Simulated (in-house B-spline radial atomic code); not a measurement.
**Ra¹²⁺: density, ELF and screening along the radius**

How do the shells of Ra¹²⁺ show in real space, and how much do the settings move them?

The numbers are computed with in-house B-spline radial atomic code version 1 (several methods, spin-polarised, as named in each step; spherical all-electron atom at the radial basis limit), except any that are marked as measured or tabulated.

### Step 1. The system

```
element       : radium (Z = 88)
charge        : +12
electrons     : 76
configuration : [Xe] 4f14 5d8
nucleus       : point (non-relativistic runs) or finite (X2C runs)
```

The outer shells:

[Xe] 4f14 5d8
```
[Xe] core
4f [↑↓][↑↓][↑↓][↑↓][↑↓][↑↓][↑↓]
5d [↑↓][↑↓][↑↓][↑ ][↑ ]
```

Where spins are not typed, each open shell is filled with up spins first.

### Step 2. PBE, X2C, [Xe] 4f14 5d8

The run's settings:

```ini
Z = 88
electrons = 76.0
configuration = [Xe] 4f14 5d8
hamiltonian = x2c
method = pbe,pbe
spin_polarised = True
nucleus = fermi
rms_radius = 5.7211
mass_number = 226
atomic_mass = 226.025408186
speed_of_light = 137.035999084
```

Launch:

```
$ python run_scf.py task.json out
```

task.json lists these runs, among others, and the program works through them in turn.

From the run's result record (rounded, not every field):

```text
{
  "status": "converged",
  "scf [iteration, energy, orbital gradient]": [
    [1, -24923.4324051, 1.42],
    [2, -24935.7660857, 0.599],
    [3, -24941.2176229, 0.137],
    [4, -24941.3833529, 0.0408],
    [5, -24941.3993047, 0.0129],
    [6, -24941.4007128, 0.00301],
    [7, -24941.4008256, 0.000137],
    [8, -24941.4008258, 1.78e-06],
    [9, -24941.4008258, 1.15e-07]
  ],
  "energy [hartree]": {"total": -24941.4008258, "kinetic": 29893.8467714, "nuclear": -63300.5922739, "coulomb": 8906.70992099, "xc": -441.365244298},
  "orbitals [hartree, bohr; first row names the columns]": [
    ["name", "occ", "eps", "<r>", "<r^2>", "<1/r>", "r_max"],
    ["1s up", 1.0, -3818.0342, 0.013651, 0.00026724, 129.49, 0.0077288],
    ["1s down", 1.0, -3818.0341, 0.013651, 0.00026724, 129.49, 0.0077288],
    ["2s up", 1.0, -707.21425, 0.06023, 0.0043688, 30.791, 0.051448],
    ["2s down", 1.0, -707.20006, 0.060229, 0.0043688, 30.791, 0.051447],
    ["2p up", 3.0, -601.21764, 0.055616, 0.0038055, 23.345, 0.042828],
    ["2p down", 3.0, -601.20581, 0.055615, 0.0038055, 23.345, 0.042827],
    ["3s up", 1.0, -180.6854, 0.15719, 0.028431, 10.934, 0.14606],
    ["3s down", 1.0, -180.67956, 0.15719, 0.02843, 10.934, 0.14607],
    ["3p up", 3.0, -150.73106, 0.15998, 0.029809, 8.9892, 0.14705],
    ["3p down", 3.0, -150.72463, 0.15998, 0.029807, 8.9892, 0.14705],
    ["3d up", 5.0, -121.13564, 0.14618, 0.024996, 8.1958, 0.12027],
    ["3d down", 5.0, -121.12502, 0.14618, 0.024996, 8.1957, 0.12028],
    ["4s up", 1.0, -49.512121, 0.34363, 0.13343, 4.588, 0.32647],
    ["4s down", 1.0, -49.499308, 0.34365, 0.13343, 4.5874, 0.32649],
    ["4p up", 3.0, -39.630391, 0.36699, 0.15312, 3.8894, 0.34547],
    ["4p down", 3.0, -39.618449, 0.36697, 0.1531, 3.889, 0.34551],
    ["4d up", 5.0, -28.567094, 0.38369, 0.16962, 3.4589, 0.35044],
    ["4d down", 5.0, -28.553097, 0.38361, 0.16953, 3.4592, 0.35048],
    ["5s up", 1.0, -15.545207, 0.72401, 0.58512, 1.9875, 0.68703],
    ["5s down", 1.0, -15.478311, 0.72295, 0.58357, 1.9924, 0.68604],
    ["5p up", 3.0, -12.500912, 0.80447, 0.72425, 1.6928, 0.7571],
    ["5p down", 3.0, -12.424321, 0.8037, 0.72316, 1.6959, 0.756],
    ["4f up", 7.0, -16.856034, 0.3863, 0.17566, 3.0945, 0.30771],
    ["4f down", 7.0, -16.840084, 0.38598, 0.17529, 3.096, 0.30772],
    ["5d up", 5.0, -8.9685452, 0.93238, 0.97914, 1.4132, 0.85957],
    ["5d down", 3.0, -8.8881457, 0.93308, 0.98123, 1.4131, 0.85872]
  ],
  "sum_r [bohr^k]": {"-1": 754.2743, "1": 29.08182, "2": 19.20594},
  "radius_at_0.001 [bohr]": 2.172,
  "radius_enclosing_fraction [bohr]": {"0.5": 0.3, "0.9": 0.8692, "0.99": 1.397},
  "slater [hartree]": {
    "F0(5p up,5p up)": 1.1151,
    "F2(5p up,5p up)": 0.60404,
    "F0(5p up,5p down)": 1.1156,
    "F2(5p up,5p down)": 0.60406,
    "F0(5p up,5d up)": 1.0284,
    "F2(5p up,5d up)": 0.5414,
    "G1(5p up,5d up)": 0.67331,
    "G3(5p up,5d up)": 0.42646,
    "F0(5p up,5d down)": 1.0281,
    "F2(5p up,5d down)": 0.54091,
    "F0(5p down,5p down)": 1.1162,
    "F2(5p down,5p down)": 0.60408,
    "F0(5p down,5d up)": 1.0288,
    "F2(5p down,5d up)": 0.54118,
    "F0(5p down,5d down)": 1.0285,
    "F2(5p down,5d down)": 0.54069,
    "G1(5p down,5d down)": 0.67246,
    "G3(5p down,5d down)": 0.42565,
    "F0(5d up,5d up)": 0.9627,
    "F2(5d up,5d up)": 0.51545,
    "F4(5d up,5d up)": 0.35298,
    "F0(5d up,5d down)": 0.96236,
    "F2(5d up,5d down)": 0.51495,
    "F4(5d up,5d down)": 0.35254,
    "F0(5d down,5d down)": 0.96201,
    "F2(5d down,5d down)": 0.51446,
    "F4(5d down,5d down)": 0.35209
  }
}
```

It took 0.34 s on 1 thread, shared host.

radius_at_0.001 is where the density falls to 0.001 electrons per bohr³.

The record's radial tables, every 2nd point:

```csv
r (bohr),4πr²n (1/bohr),ELF,screened charge r·V (e),reduced gradient s,4πr²(n↑−n↓)
0.00262,77.53,0.9987,86.11,0.7405,-0.0004523
0.00393,104.6,0.9966,85.25,0.6965,-0.0005879
0.00591,126.8,0.9871,84.02,0.7024,-0.0006737
0.00889,132.2,0.9259,82.32,0.7498,-0.0006393
0.0134,118.2,0.6028,80.00,0.7621,-0.0002254
0.0201,110.9,0.3169,76.87,0.5113,0.003126
0.0302,142.2,0.5587,72.63,0.2812,0.02562
0.0453,170.5,0.7395,67.16,0.3911,0.1224
0.0681,139.6,0.4187,60.44,0.4553,0.3444
0.102,148.9,0.5164,52.40,0.2025,0.4103
0.154,144.3,0.6570,43.24,0.4177,0.01279
0.231,95.99,0.3195,34.00,0.2333,0.4942
0.348,109.2,0.7188,24.92,0.3123,0.6275
0.522,47.47,0.3471,18.44,0.5599,0.2280
0.785,29.80,0.6569,14.17,0.3961,2.843
1.18,9.863,0.5365,12.29,1.108,1.642
1.77,0.5809,0.03483,12.01,4.295,0.1209
2.66,0.002924,0.00005,12.00,35.87,0.0006287
```

### Step 3. Hartree-Fock, X2C, [Xe] 4f14 5d8

Changes to the settings of step 2:

```diff
@@ -4,3 +4,3 @@
 hamiltonian = x2c
-method = pbe,pbe
+method = hf
 spin_polarised = True
```

From the record:

```text
{
  "status": "converged",
  "iterations": 10,
  "energy [hartree]": {"total": -24934.8888213, "kinetic": 29879.4107936, "nuclear": -63287.3273475, "coulomb": 8907.26234936, "exact_exchange": -434.234616819},
  "orbitals [hartree, bohr; first row names the columns]": [
    ["name", "occ", "eps", "<r>"],
    ["1s up", 1.0, -3848.2055, 0.013646],
    ["1s down", 1.0, -3848.2056, 0.013646],
    ["2s up", 1.0, -719.09843, 0.060186],
    ["2s down", 1.0, -719.07076, 0.060186],
    ["2p up", 3.0, -611.15968, 0.055628],
    ["2p down", 3.0, -611.12992, 0.055627],
    ["3s up", 1.0, -186.53055, 0.15695],
    ["3s down", 1.0, -186.51962, 0.15694],
    ["3p up", 3.0, -155.64778, 0.15983],
    ["3p down", 3.0, -155.63475, 0.15982],
    ["3d up", 5.0, -125.04902, 0.14625],
    ["3d down", 5.0, -125.02185, 0.14627],
    ["4s up", 1.0, -52.526029, 0.34332],
    ["4s down", 1.0, -52.492176, 0.34339],
    ["4p up", 3.0, -42.203253, 0.3659],
    ["4p down", 3.0, -42.169528, 0.36594],
    ["4d up", 5.0, -30.523815, 0.38226],
    ["4d down", 5.0, -30.473322, 0.38276],
    ["5s up", 1.0, -16.642549, 0.73087],
    ["5s down", 1.0, -16.45073, 0.7285],
    ["5p up", 3.0, -13.387421, 0.80727],
    ["5p down", 3.0, -13.132145, 0.80599],
    ["4f up", 7.0, -18.042777, 0.38548],
    ["4f down", 7.0, -18.013895, 0.38488],
    ["5d up", 5.0, -9.4214774, 0.9317],
    ["5d down", 3.0, -9.2938513, 0.93382]
  ],
  "sum_r [bohr^k]": {"-1": 754.0644, "1": 29.07588, "2": 19.19729}
}
```

Wall time 0.59 s (1 thread, shared host).

The record's radial tables, every 4th point:

```csv
r (bohr),4πr²n (1/bohr),ELF,screened charge r·V (e),reduced gradient s,4πr²(n↑−n↓)
0.00262,77.43,0.9987,86.11,0.7394,-0.0009040
0.00592,126.9,0.9871,84.01,0.7019,-0.001305
0.0134,118.2,0.6031,80.00,0.7627,-0.0007024
0.0302,142.2,0.5587,72.63,0.2806,0.02431
0.0682,139.4,0.4166,60.41,0.4554,0.3530
0.154,144.3,0.6585,43.24,0.4186,0.003721
0.348,109.7,0.7210,24.90,0.3112,0.6252
0.785,29.75,0.6602,14.17,0.3923,2.890
1.77,0.5708,0.03410,12.01,4.369,0.1141
```

### Step 4. PBE, X2C, [Xe] 4f14 5d7 6d1

Changes to the settings of step 3:

```diff
@@ -2,5 +2,5 @@
 electrons = 76.0
-configuration = [Xe] 4f14 5d8
+configuration = [Xe] 4f14 5d7 6d1
 hamiltonian = x2c
-method = hf
+method = pbe,pbe
 spin_polarised = True
```

From the record:

```text
{
  "status": "converged",
  "iterations": 9,
  "energy [hartree]": {"total": -24937.0463685, "kinetic": 29889.7327282, "nuclear": -63262.599852, "coulomb": 8876.53110819, "xc": -440.710352827},
  "orbitals [hartree, bohr; first row names the columns]": [
    ["name", "occ", "eps", "<r>"],
    ["1s up", 1.0, -3818.4696, 0.013651],
    ["1s down", 1.0, -3818.4695, 0.013651],
    ["2s up", 1.0, -707.65763, 0.06023],
    ["2s down", 1.0, -707.63354, 0.060229],
    ["2p up", 3.0, -601.66064, 0.055616],
    ["2p down", 3.0, -601.64055, 0.055615],
    ["3s up", 1.0, -181.11082, 0.15719],
    ["3s down", 1.0, -181.10091, 0.15719],
    ["3p up", 3.0, -151.15644, 0.15998],
    ["3p down", 3.0, -151.14551, 0.15997],
    ["3d up", 5.0, -121.56481, 0.14617],
    ["3d down", 5.0, -121.5468, 0.14617],
    ["4s up", 1.0, -49.923856, 0.34358],
    ["4s down", 1.0, -49.902219, 0.3436],
    ["4p up", 3.0, -40.039986, 0.36691],
    ["4p down", 3.0, -40.019695, 0.36689],
    ["4d up", 5.0, -28.976059, 0.38357],
    ["4d down", 5.0, -28.952147, 0.38343],
    ["5s up", 1.0, -15.918851, 0.72189],
    ["5s down", 1.0, -15.806149, 0.72015],
    ["5p up", 3.0, -12.855669, 0.80048],
    ["5p down", 3.0, -12.726844, 0.799],
    ["4f up", 7.0, -17.264103, 0.38599],
    ["4f down", 7.0, -17.236896, 0.38545],
    ["5d up", 5.0, -9.2893423, 0.92338],
    ["5d down", 2.0, -9.1515839, 0.92318],
    ["6d up", 1.0, -4.741623, 1.8174]
  ],
  "sum_r [bohr^k]": {"-1": 753.8432, "1": 29.86216, "2": 21.69893}
}
```

Wall time 0.35 s (1 thread, shared host).

Fields along the radius, from the same record (one point in 4):

```csv
r (bohr),4πr²n (1/bohr),ELF,screened charge r·V (e),reduced gradient s,4πr²(n↑−n↓)
0.00310,88.73,0.9982,85.79,0.7161,-0.0008416
0.00742,132.5,0.9672,83.14,0.7255,-0.001125
0.0177,109.9,0.3495,77.97,0.6230,0.002155
0.0424,170.1,0.7426,68.16,0.3629,0.1664
0.101,147.8,0.5052,52.66,0.2027,0.7031
0.242,97.85,0.3633,33.02,0.1882,1.038
0.579,38.67,0.3126,17.39,0.4764,1.419
1.38,3.978,0.1273,12.31,1.562,1.512
3.31,0.02810,0.003281,12.00,11.23,0.02808
```

### Step 5. r2SCAN, X2C, [Kr] 4d10 4f14 5s2 5p5 5d8 6s1

The run's settings:

```ini
Z = 88
electrons = 76.0
configuration = [Kr] 4d10 4f14 5s2 5p5 5d8 6s1
hamiltonian = x2c
method = r2scan
spin_polarised = True
nucleus = fermi
rms_radius = 5.7211
mass_number = 226
atomic_mass = 226.025408186
speed_of_light = 137.035999084
```

From the record:

```text
{
  "status": "converged",
  "iterations": 8,
  "energy [hartree]": {"total": -24935.4039908, "kinetic": 29884.1072662, "nuclear": -63258.2883835, "coulomb": 8879.13542397, "xc": -440.358297429},
  "orbitals [hartree, bohr; first row names the columns]": [
    ["name", "occ", "eps", "<r>"],
    ["1s up", 1.0, -3822.4835, 0.013653],
    ["1s down", 1.0, -3822.4649, 0.013653],
    ["2s up", 1.0, -709.52774, 0.060221],
    ["2s down", 1.0, -709.50068, 0.06022],
    ["2p up", 3.0, -603.10555, 0.055622],
    ["2p down", 3.0, -603.0771, 0.055622],
    ["3s up", 1.0, -182.04628, 0.15706],
    ["3s down", 1.0, -182.03555, 0.15706],
    ["3p up", 3.0, -151.864, 0.1599],
    ["3p down", 3.0, -151.84976, 0.1599],
    ["3d up", 5.0, -122.01085, 0.14622],
    ["3d down", 5.0, -121.98758, 0.14622],
    ["4s up", 1.0, -50.427665, 0.34341],
    ["4s down", 1.0, -50.3937, 0.34349],
    ["4p up", 3.0, -40.431718, 0.36654],
    ["4p down", 3.0, -40.400711, 0.36652],
    ["4d up", 5.0, -29.198036, 0.38338],
    ["4d down", 5.0, -29.16133, 0.38316],
    ["4f up", 7.0, -17.32372, 0.386],
    ["4f down", 7.0, -17.281492, 0.38527],
    ["5s up", 1.0, -16.012126, 0.72328],
    ["5s down", 1.0, -15.840684, 0.72178],
    ["5p up", 3.0, -12.913758, 0.80116],
    ["5p down", 2.0, -12.732287, 0.79973],
    ["5d up", 5.0, -9.270555, 0.92345],
    ["5d down", 3.0, -9.0864575, 0.922],
    ["6s up", 1.0, -7.0053977, 1.3914]
  ],
  "sum_r [bohr^k]": {"-1": 753.7783, "1": 29.55748, "2": 20.41222}
}
```

Run time: 0.55 s. Hardware: 1 thread, shared host.

Meta-GGA runs start from a PBE run whose iterations are not counted.

Fields along the radius, from the same record (one point in 4):

```csv
r (bohr),4πr²n (1/bohr),ELF,screened charge r·V (e),reduced gradient s,4πr²(n↑−n↓)
0.00290,84.25,0.9984,85.92,0.7242,0.02527
0.00678,131.0,0.9777,83.51,0.7148,0.03785
0.0158,112.0,0.4273,78.85,0.7017,0.07846
0.0370,162.8,0.7068,70.06,0.3116,0.2559
0.0864,135.0,0.3643,55.91,0.2701,0.6239
0.202,100.3,0.3179,37.17,0.4060,0.2649
0.472,61.35,0.4754,19.96,0.5665,0.2497
1.10,13.16,0.5446,12.62,0.8516,3.398
2.58,0.03232,0.04854,12.00,12.38,0.02943
```

### Step 6. r2SCAN, X2C, [Kr] 4d9 4f14 5s2 5p6 5d8 6f1

Changes to the settings of step 5:

```diff
@@ -2,3 +2,3 @@
 electrons = 76.0
-configuration = [Kr] 4d10 4f14 5s2 5p5 5d8 6s1
+configuration = [Kr] 4d9 4f14 5s2 5p6 5d8 6f1
 hamiltonian = x2c
```

From the record:

```text
{
  "status": "converged",
  "iterations": 8,
  "energy [hartree]": {"total": -24915.1805549, "kinetic": 29864.1810707, "nuclear": -63160.045388, "coulomb": 8819.305827, "xc": -438.622064617},
  "orbitals [hartree, bohr; first row names the columns]": [
    ["name", "occ", "eps", "<r>"],
    ["1s up", 1.0, -3823.596, 0.013653],
    ["1s down", 1.0, -3823.5957, 0.013653],
    ["2s up", 1.0, -710.68796, 0.060219],
    ["2s down", 1.0, -710.60882, 0.060216],
    ["2p up", 3.0, -604.26451, 0.05562],
    ["2p down", 3.0, -604.20012, 0.055617],
    ["3s up", 1.0, -183.05038, 0.15703],
    ["3s down", 1.0, -183.03445, 0.15703],
    ["3p up", 3.0, -152.86701, 0.15986],
    ["3p down", 3.0, -152.84516, 0.15985],
    ["3d up", 5.0, -123.04283, 0.14615],
    ["3d down", 5.0, -122.98974, 0.14616],
    ["4s up", 1.0, -51.281942, 0.34259],
    ["4s down", 1.0, -51.170281, 0.34269],
    ["4p up", 3.0, -41.252219, 0.36526],
    ["4p down", 3.0, -41.145423, 0.36539],
    ["4d up", 5.0, -29.995737, 0.38121],
    ["4d down", 4.0, -29.887341, 0.38137],
    ["4f up", 7.0, -18.110143, 0.38177],
    ["4f down", 7.0, -18.015395, 0.38166],
    ["5s up", 1.0, -16.393197, 0.71727],
    ["5s down", 1.0, -16.276084, 0.71677],
    ["5p up", 3.0, -13.24924, 0.79257],
    ["5p down", 3.0, -13.12588, 0.79252],
    ["5d up", 5.0, -9.5486031, 0.9084],
    ["5d down", 3.0, -9.423775, 0.90949],
    ["6f up", 1.0, -3.5029672, 2.2473]
  ],
  "sum_r [bohr^k]": {"-1": 752.655, "1": 30.57613, "2": 24.06277}
}
```

It took 0.53 s on 1 thread, shared host.

Fields along the radius, from the same record (one point in 4):

```csv
r (bohr),4πr²n (1/bohr),ELF,screened charge r·V (e),reduced gradient s,4πr²(n↑−n↓)
0.00328,92.54,0.9979,85.67,0.7094,-0.0003643
0.00798,132.9,0.9546,82.84,0.7348,-0.0002505
0.0194,110.2,0.3198,77.22,0.5437,0.01449
0.0473,169.5,0.7309,66.59,0.4114,0.5152
0.115,158.9,0.6394,49.95,0.2268,1.356
0.280,108.0,0.5686,29.93,0.1665,3.563
0.681,33.51,0.4857,15.88,0.3306,2.727
1.66,1.058,0.006876,12.27,2.333,0.3933
4.04,0.02718,0.001037,12.00,10.58,0.02718
```

### Step 7. Results

| run | total energy (hartree) | highest level (eV) | radius holding 50 / 90 / 99 % (bohr) | radius at n = 0.001 (bohr) | ELF minima on the full grid (bohr) |
| --- | --- | --- | --- | --- | --- |
| PBE, X2C, [Xe] 4f14 5d8 | -24941.4008 | -241.86 | 0.300 / 0.869 / 1.40 | 2.17 | 0.020, 0.084, 0.23, 0.52 |
| Hartree-Fock, X2C, [Xe] 4f14 5d8 | -24934.8888 | -252.90 | 0.300 / 0.870 / 1.40 | 2.17 | 0.020, 0.084, 0.23, 0.52 |
| PBE, X2C, [Xe] 4f14 5d7 6d1 | -24937.0464 | -129.03 | 0.300 / 0.877 / 1.69 | 2.90 | 0.022, 0.082, 0.20, 0.58, 1.7 |
| r2SCAN, X2C, [Kr] 4d10 4f14 5s2 5p5 5d8 6s1 | -24935.4040 | -190.63 | 0.300 / 0.884 / 1.51 | 2.41 | 0.020, 0.086, 0.20, 0.58 |
| r2SCAN, X2C, [Kr] 4d9 4f14 5s2 5p6 5d8 6f1 | -24915.1806 | -95.321 | 0.300 / 0.890 / 1.93 | 3.39 | 0.019, 0.074, 0.22, 0.55, 1.7 |

What this shows: In the first run ELF has 4 minima on the grid, which mark the borders between shells. On the record's full grid the screened charge (r times the electrostatic potential) falls from 87.8 near the nucleus to 12.00 at 3.3 bohr; far out it tends to the net charge, 12. The radius that holds 99 % of the electrons runs from 1.40 bohr (Hartree-Fock, X2C, [Xe] 4f14 5d8) to 1.93 bohr (r2SCAN, X2C, [Kr] 4d9 4f14 5s2 5p6 5d8 6f1). The grid is coarse (about 23 % a step), so the places of minima are rough. For X2C runs ELF uses the non-relativistic kinetic energy density, and the fields carry no picture-change correction.
